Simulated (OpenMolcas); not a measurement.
# Pr⁴⁺ among point charges: CASSCF and CASPT2 levels and susceptibility

Aim: the splitting of the states of Pr⁴⁺ in the field of 6 point charges, its lowest levels with spin-orbit coupling and its magnetic susceptibility.

The numbers are computed with OpenMolcas 26.06 (state-averaged CASSCF and CASPT2, spin-orbit coupling by RASSI with atomic mean-field integrals), except any that are marked as measured or tabulated.

### Step 1. Starting point

- Species: Pr⁴⁺ (praseodymium, Z = 59, 55 electrons)
- Basis: ANO-RCC-VDZP [7s6p4d2f1g], 68 functions
- Scalar Hamiltonian: DKH2, point nucleus
- Inactive shells: 1s 2s 2p 3s 3p 3d 4s 4p 4d 5s 5p
- Active space: 1 electron in 7 orbitals (4f)
- Some configurations of this space: 4f
- Orbitals: optimised for the highest spin of each parity, averaged over all roots

Outer shells as boxes (Hund's rule):

4f
```
4f [↑ ][  ][  ][  ][  ][  ][  ]
```

The ion sits among 6 point charges of -1 e arranged as a trigonal antiprism (D3d), 2.58 Å from the ion, with a polar angle of 49.8° against the regular 54.74°.

The work runs as a chain of OpenMolcas steps in one folder; each step below is one input file. Labels, J, g values, rates, χT and fits are worked out afterwards by a script from the matrices that RASSI stores. The input lists half of the charges; inversion (Group=XYZ) makes the rest.

### Step 2. GATEWAY and SEWARD: basis and integrals

a.inp

```
&GATEWAY
Coord
1

Pr 0.0 0.0 0.0
Basis=ANO-RCC-VDZP
Group=XYZ
NoMove
AngMom=0.0 0.0 0.0
AMFI
XField
3 Angstrom 0
0.000000 1.970867 1.664957 -1.000000
1.706821 -0.985434 1.664957 -1.000000
1.706821 0.985434 -1.664957 -1.000000
&SEWARD
```

On the command line:

```console
OMP_NUM_THREADS=1 MOLCAS_MEM=2252 MOLCAS_PROJECT=a pymolcas a.inp > a.log
```

The program printed:

```text
Basis set label: PR.ANO-RCC...7S6P4D2F1G.

      Electronic valence basis set:
      ------------------
      Associated Effective Charge  59.000000 au
      Associated Actual Charge     59.000000 au
      Nuclear Model: Point charge

      Shell  nPrim  nBasis  Cartesian Spherical Contaminant
         s      25       7        X
         p      22       6        X
         d      15       4                 X
         f      11       2                 X
         g       4       1                 X
                  Relativistic Douglas-Kroll-Hess integrals:
                    - DKH order of Hamiltonian: 2
                    - DKH order of Properties : 0
                  Atomic mean-field integrals
```

### Step 3. CASSCF: doublets of odd parity, 7 roots

a.inp

```
&RASSCF
FileOrb=start.orb
Symmetry=2
Spin=2
nActEl=1 0 0
Inactive=15 12
Ras2=0 7
CIRoot=7 7 1
SDav=7
CIMx=300
Iter=120 100
PrWF=0.3
OrbListing=Nothing
MaxOrb=0
>>> COPY $Project.JobIph JOB001
```

On the command line:

```console
OMP_NUM_THREADS=1 MOLCAS_MEM=2252 MOLCAS_PROJECT=a pymolcas a.inp > a.log
```

start.orb holds the contracted functions of the basis, ordered by shell, or the orbitals of the step before.

The program printed:

```text
Wave function specifications:
      -----------------------------

      Number of closed shell electrons          54
      Number of electrons in active shells       1
      Max number of holes in RAS1 space          0
      Max nr of electrons in RAS3 space          0
      Number of inactive orbitals               27
      Number of active orbitals                  7
      Number of secondary orbitals              34
      Spin quantum number                      0.5
      State symmetry                             2
Orbital specifications:
      -----------------------

      Symmetry species                           1   2
                                                ag  au
      Frozen orbitals                            0   0
      Inactive orbitals                         15  12
      Active orbitals                            0   7
      RAS1 orbitals                              0   0
      RAS2 orbitals                              0   7
      RAS3 orbitals                              0   0
      Secondary orbitals                        21  13
      Deleted orbitals                           0   0
      Number of basis functions                 36  32
      Number of CSFs                             7
      Number of root(s) required                 7
      Iter CI   SX   CI       RASSCF       Energy    max ROT     max BLB   max BLB  Level Ln srch  Step   QN
          iter iter root      energy       change     param      element    value   shift minimum  type update
 Nr of preliminary CI iterations:   1
      Total energies have been shifted. Add                -9000.00 au
        1   1    7    0  -231.72032152    0.00E+00  -1.78E-01*  12  25 2 -4.60E-01*  0.00   0.00    SX    NO
        2   1    6    0  -232.01555994   -2.95E-01* -6.91E-02   12  25 1  8.95E-02*  0.11   0.00    SX    NO
        3   1    6    0  -232.02527880   -9.72E-03* -2.82E-02   12  25 2 -1.69E-02*  0.04   0.00    SX    NO
        4   1    5    0  -232.02615700   -8.78E-04* -1.16E-02   12  25 1  7.34E-03*  0.07   0.00    SX    NO
        5   1    5    0  -232.02627685   -1.20E-04*  7.73E-03   10  23 1 -2.53E-03*  0.06   0.66    QN   YES
        6   1    5    0  -232.02631879   -4.19E-05*  2.89E-03   11  24 1 -6.24E-04*  0.07   0.87    QN   YES
        7   1    5    0  -232.02632160   -2.81E-06* -7.96E-04   12  25 1  6.45E-04*  0.07   0.63    QN   YES
        8   1    4    0  -232.02632332   -1.73E-06*  2.73E-04   10  14 2 -6.12E-05   0.07   1.00    QN   YES
        9   1    4    0  -232.02632333   -1.09E-08*  1.21E-04   10  14 2 -3.12E-05   0.07   0.79    QN   YES
       10   1    3    0  -232.02632334   -7.54E-09  -1.69E-05   10  14 2 -7.20E-06   0.07   1.14    QN   YES
      Convergence after 10 iterations
       11   1    3    0  -232.02632334   -3.20E-10  -1.69E-05   12  16 2 -1.78E-06   0.07   1.14    QN   YES
      Natural orbitals and occupation numbers for root  1
      sym 2:  -0.000000  -0.000000  -0.000000   1.000000  -0.000000  -0.000000  -0.000000
      Natural orbitals and occupation numbers for root  2
      sym 2:  -0.000000   0.000000  -0.000000  -0.000000  -0.000000   0.000000   1.000000
      Natural orbitals and occupation numbers for root  3
      sym 2:  -0.000000  -0.000000   0.000000   0.000000   1.000000   0.000000  -0.000000
::    RASSCF root number  1 Total energy:  -9232.02781640
::    RASSCF root number  2 Total energy:  -9232.02769282
::    RASSCF root number  3 Total energy:  -9232.02610170
::    RASSCF root number  4 Total energy:  -9232.02610170
::    RASSCF root number  5 Total energy:  -9232.02555914
::    RASSCF root number  6 Total energy:  -9232.02549581
::    RASSCF root number  7 Total energy:  -9232.02549581
```

### Step 4. RASSI: spin-orbit coupling between the states

a.inp

```
&RASSI
NrOfJobIphs=1 7
1 2 3 4 5 6 7
IphNames
JOB001
EJob
SpinOrbit
DIPRint=1.0
SOCoupling=1000.0
Subsets=2
Property=9
'ANGMOM' 1 'ANGMOM' 2 'ANGMOM' 3 'MLTPL  1' 1 'MLTPL  1' 2 'MLTPL  1' 3
'AMFI' 1 'AMFI' 2 'AMFI' 3
SOProperty=3
'ANGMOM' 1 'ANGMOM' 2 'ANGMOM' 3
```

The program printed:

```text
SPIN-FREE ENERGIES:
  (Shifted by EMIN (a.u.) =      -9232.0278163997)

 SF State       Relative EMIN(au)   Rel lowest level(eV)    D:o, cm**(-1)      L_eff

     1             0.0000000000        0.0000000000              0.0000         3.0
     2             0.0001235791        0.0033627587             27.1225         3.0
     3             0.0017146969        0.0466592806            376.3325         3.0
     4             0.0017146969        0.0466592806            376.3325         3.0
     5             0.0022572554        0.0614230489            495.4103         3.0
     6             0.0023205868        0.0631463834            509.3099         3.0
     7             0.0023205882        0.0631464230            509.3102         3.0
     Dipole printing threshold changed to   1.00000000E+00
Eigenvalues of complex Hamiltonian:
   -----------------------------------
  (Shifted by EMIN (a.u.) =      -9232.0278163997)

 SO State       Relative EMIN(au)   Rel lowest level(eV)    D:o, cm**(-1)     J-value

     1            -0.0078665142        0.0000000000              0.0000         1.2
     2            -0.0078665142        0.0000000000              0.0000         1.2
     3            -0.0062267619        0.0446199310            359.8840         2.1
     4            -0.0062267619        0.0446199310            359.8840         2.1
     5            -0.0060295935        0.0499851589            403.1575         2.4
     6            -0.0060295935        0.0499851589            403.1575         2.4
     7             0.0062362649        0.3837561678           3095.2022         1.5
     8             0.0062362649        0.3837561678           3095.2022         1.5
     9             0.0076892640        0.4232942877           3414.0987         2.8
    10             0.0076892640        0.4232942877           3414.0987         2.8
    11             0.0082164710        0.4376403206           3529.8072         3.2
    12             0.0082164710        0.4376403206           3529.8072         3.2
    13             0.0084322731        0.4435125965           3577.1703         3.3
    14             0.0084322731        0.4435125965           3577.1703         3.3
Weights of the five most important spin-orbit-free states for each spin-orbit state.

 SO State  Total energy (au)           Spin-free states, spin, and weights
 -------------------------------------------------------------------------------------------------------
    1        -0.007867       1 0.5  0.4425    2 0.5  0.4239    4 0.5  0.0619    3 0.5  0.0619    5 0.5  0.0033
    2        -0.007867       1 0.5  0.4425    2 0.5  0.4239    4 0.5  0.0619    3 0.5  0.0619    5 0.5  0.0033
    3        -0.006227       3 0.5  0.2999    4 0.5  0.2999    6 0.5  0.2001    7 0.5  0.2001    5 0.5  0.0000
    4        -0.006227       3 0.5  0.2999    4 0.5  0.2999    6 0.5  0.2001    7 0.5  0.2001    5 0.5  0.0000
    5        -0.006030       5 0.5  0.4184    7 0.5  0.2093    6 0.5  0.2093    4 0.5  0.0684    3 0.5  0.0684
    6        -0.006030       5 0.5  0.4184    7 0.5  0.2093    6 0.5  0.2093    4 0.5  0.0684    3 0.5  0.0684
    7         0.006236       1 0.5  0.4973    2 0.5  0.4774    5 0.5  0.0088    7 0.5  0.0041    6 0.5  0.0041
    8         0.006236       1 0.5  0.4973    2 0.5  0.4774    5 0.5  0.0088    7 0.5  0.0041    6 0.5  0.0041
    9         0.007689       4 0.5  0.3656    3 0.5  0.3656    2 0.5  0.0783    5 0.5  0.0685    1 0.5  0.0541
   10         0.007689       4 0.5  0.3656    3 0.5  0.3656    2 0.5  0.0783    5 0.5  0.0685    1 0.5  0.0541
   11         0.008216       6 0.5  0.2999    7 0.5  0.2999    3 0.5  0.2001    4 0.5  0.2001    5 0.5  0.0000
   12         0.008216       6 0.5  0.2999    7 0.5  0.2999    3 0.5  0.2001    4 0.5  0.2001    5 0.5  0.0000
```

These steps: 1.8 s of run time, 1 thread, shared host.

States without spin-orbit coupling:

| state | degeneracy | E (cm-1) | free-ion L (%) |
| --- | --- | --- | --- |
| 2A2 | 1 | 0 | F (100) |
| 2A1 | 1 | 27 | F (100) |
| 2E | 2 | 376 | F (100) |
| 2A2 | 1 | 495 | F (100) |
| 2E | 2 | 509 | F (100) |

With spin-orbit coupling:

```json
{"E (cm-1)": "0.0", "Degeneracy": "2", "Label": "E1/2", "2S+1": "2", "J": "2.50", "abs mJ (%)": "5/2 (96)", "g": "0.08 0.08 4.05"}
{"E (cm-1)": "359.9", "Degeneracy": "2", "Label": "E3/2", "2S+1": "2", "J": "2.50", "abs mJ (%)": "3/2 (100)", "g": "0.00 0.00 2.56"}
{"E (cm-1)": "403.2", "Degeneracy": "2", "Label": "E1/2", "2S+1": "2", "J": "2.50", "abs mJ (%)": "1/2 (96)", "g": "0.68 2.49 2.49"}
{"E (cm-1)": "3095", "Degeneracy": "2", "Label": "E1/2", "2S+1": "2", "J": "3.50", "abs mJ (%)": "7/2 (97)", "g": "0.27 0.27 7.79"}
{"E (cm-1)": "3414", "Degeneracy": "2", "Label": "E1/2", "2S+1": "2", "J": "3.50", "abs mJ (%)": "5/2 (82)", "g": "0.28 0.28 4.47"}
{"E (cm-1)": "3530", "Degeneracy": "2", "Label": "E3/2", "2S+1": "2", "J": "3.50", "abs mJ (%)": "3/2 (100)", "g": "0.00 0.00 3.44"}
{"E (cm-1)": "3577", "Degeneracy": "2", "Label": "E1/2", "2S+1": "2", "J": "3.50", "abs mJ (%)": "1/2 (80)", "g": "0.05 4.02 4.02"}
```

Principal g values are given for doublets only; a zero marks a field direction without first-order Zeeman splitting.

Powder χT (cm³ K/mol): 0.51 at 2 K, 0.52 at 5 K, 0.52 at 10 K, 0.53 at 20 K, 0.57 at 50 K, 0.62 at 100 K, 0.67 at 150 K, 0.71 at 200 K, 0.74 at 250 K, 0.76 at 300 K.

Orbitals of the lowest block (energies include the constant potential of the surroundings):

| shell | space | energy (hartree) | mean occupation | ⟨r²⟩ (bohr²) |
| --- | --- | --- | --- | --- |
| 1s | inactive | -1549.7301 | 2.000 | 0.000755 |
| 2s | inactive | -254.1601 | 2.000 | 0.0124 |
| 2p | inactive | -227.6337 | 6.000 | 0.00995 |
| 3s | inactive | -57.2445 | 2.000 | 0.0840 |
| 3p | inactive | -48.6060 | 6.000 | 0.0840 |
| 3d | inactive | -36.3009 | 10.000 | 0.0717 |
| 4s | inactive | -12.7063 | 2.000 | 0.433 |
| 4p | inactive | -9.7495 | 6.000 | 0.485 |
| 4d | inactive | -5.3435 | 10.000 | 0.597 |
| 4f | RAS2 |  | 1.000 | 1.03 |
| 5s | inactive | -2.1454 | 2.000 | 2.41 |
| 5p | inactive | -1.2607 | 6.000 | 2.94 |

### Step 5. CASPT2: IPEA 0.25, imaginary shift 0.1 (closed shells correlated: 5s 5p)

a.inp

```
>>> COPY JOB001 $Project.JobIph
&CASPT2
Multistate=7 1 2 3 4 5 6 7
NoMult
Frozen=14 9
IPEA=0.25
Imaginary=0.1
MaxIter=60
WThr=0.0 0.3 0.05
PrWF=0.5
NoMix
```

The program printed:

```text
Orbital specifications:
      -----------------------

      Symmetry species                           1   2
                                                ag  au
      Frozen orbitals                           14   9
      Inactive orbitals                          1   3
      Active orbitals                            0   7
      Secondary orbitals                        21  13
      Deleted orbitals                           0   0
      Number of basis functions                 36  32
Type of calculation                        SS-CASPT2
      Fock operator                              state-specific
      IPEA shift                                 0.25
      Real shift                                 0.00
      Imaginary shift                            0.10
      The input orbitals will be transformed to quasi-canonical
Reference energy:       -9232.0278163997
      E2 (Non-variational):      -0.1644291785
      Shift correction:          -0.0001425082
      E2 (Variational):          -0.1645716867
      Total energy:           -9232.1923880863
      Residual norm:              0.0000002434
      Reference weight:           0.95516
      Contributions to the CASPT2 correlation energy
      Active & Virtual Only:         -0.0000000000
      One Inactive Excited:          -0.0208783050
      Two Inactive Excited:          -0.1435508735
Reference energy:       -9232.0276928206
      E2 (Non-variational):      -0.1641918355
      Shift correction:          -0.0001414995
      E2 (Variational):          -0.1643333350
      Total energy:           -9232.1920261556
      Residual norm:              0.0000002349
      Reference weight:           0.95531
      Contributions to the CASPT2 correlation energy
      Active & Virtual Only:          0.0000000000
      One Inactive Excited:          -0.0206467365
      Two Inactive Excited:          -0.1435450991
::    CASPT2 Root  1     Total energy:  -9232.19238809
::    CASPT2 Root  2     Total energy:  -9232.19202616
::    CASPT2 Root  3     Total energy:  -9232.19093900
::    CASPT2 Root  4     Total energy:  -9232.19098102
::    CASPT2 Root  5     Total energy:  -9232.18999303
::    CASPT2 Root  6     Total energy:  -9232.19029736
::    CASPT2 Root  7     Total energy:  -9232.19031032
```

Time for this run: 1.1 s (1 thread, shared host).

SS-CASPT2: lowest energy less the reference's lowest, -0.1646 hartree; reference weights 0.955.

Spin-free states, with their symmetry labels:

| state | degeneracy | E (cm-1) | free-ion L (%) |
| --- | --- | --- | --- |
| 2A2 | 1 | 0 | F (100) |
| 2A1 | 1 | 79 | F (100) |
| 2E | 2 | 313 | F (100) |
| 2E | 2 | 457 | F (100) |
| 2A2 | 1 | 526 | F (100) |

With spin-orbit coupling:

| E (cm-1) | Degeneracy | Label | 2S+1 | J | abs mJ (%) | g |
| --- | --- | --- | --- | --- | --- | --- |
| 0 | 2 | E1/2 | 2 | 2.50 | 5/2 (95) | 0.10 0.10 4.00 |
| 290 | 2 | E3/2 | 2 | 2.50 | 3/2 (100) | 0.00 0.00 2.55 |
| 370 | 2 | E1/2 | 2 | 2.50 | 1/2 (95) | 0.59 2.47 2.47 |
| 3110 | 2 | E1/2 | 2 | 3.50 | 7/2 (96) | 0.59 0.59 7.65 |
| 3360 | 2 | E1/2 | 2 | 3.50 | 5/2 (87) | 0.26 0.26 4.73 |
| 3460 | 2 | E3/2 | 2 | 3.50 | 3/2 (100) | 0.00 0.00 3.44 |
| 3550 | 2 | E1/2 | 2 | 3.50 | 1/2 (85) | 0.49 4.24 4.24 |

Powder χT (cm³ K/mol): 0.50 at 2 K, 0.51 at 5 K, 0.51 at 10 K, 0.53 at 20 K, 0.57 at 50 K, 0.64 at 100 K, 0.69 at 150 K, 0.73 at 200 K, 0.75 at 250 K, 0.77 at 300 K.

### Step 6. The methods side by side

A. CASSCF
B. SS-CASPT2, IPEA 0.25, imaginary shift 0.1 (closed shells correlated: 5s 5p)

| method | ground state | first state of that spin (cm-1) | first gap with spin-orbit (cm-1) | χT at 300 K |
| --- | --- | --- | --- | --- |
| A | 2A2 | 2A1 27.12 | 359.9 | 0.76 |
| B | 2A2 | 2A1 79.43 | 288.0 | 0.77 |

### Step 7. Results

| quantity | value |
| --- | --- |
| method | SS-CASPT2, IPEA 0.25, imaginary shift 0.1 (closed shells correlated: 5s 5p) |
| spin-free ground state | 2A2, 1-fold in its orbital part |
| first state of the same spin within the active space | 2A1 at 79.4 cm⁻¹ |
| lowest level | 2-fold E1/2, g = 0.10, 0.10, 4.00 |
| next level | 288.0 cm⁻¹ |
| χT at 300 K | 0.77 cm³ K/mol |
| effective moment at 300 K | 2.48 μB |

Cost by method:

| method | time of its own steps | time with the reference |
| --- | --- | --- |
| A. CASSCF | 1.8 s | 1.8 s |
| B. SS-CASPT2, IPEA 0.25, imaginary shift 0.1, +5s 5p | 1.1 s | 2.9 s |

Times are of one thread on a shared host.

The spin-free ground state (2A2) comes to 100 % from free-ion F terms and keeps the highest spin of the shell. Point charges carry no covalency, so the field is a model and not that of real ligands.

Of two timed runs behind this, the shorter took 1.1 s of wall time and the longer 1.8 s, on one thread (processor not recorded).
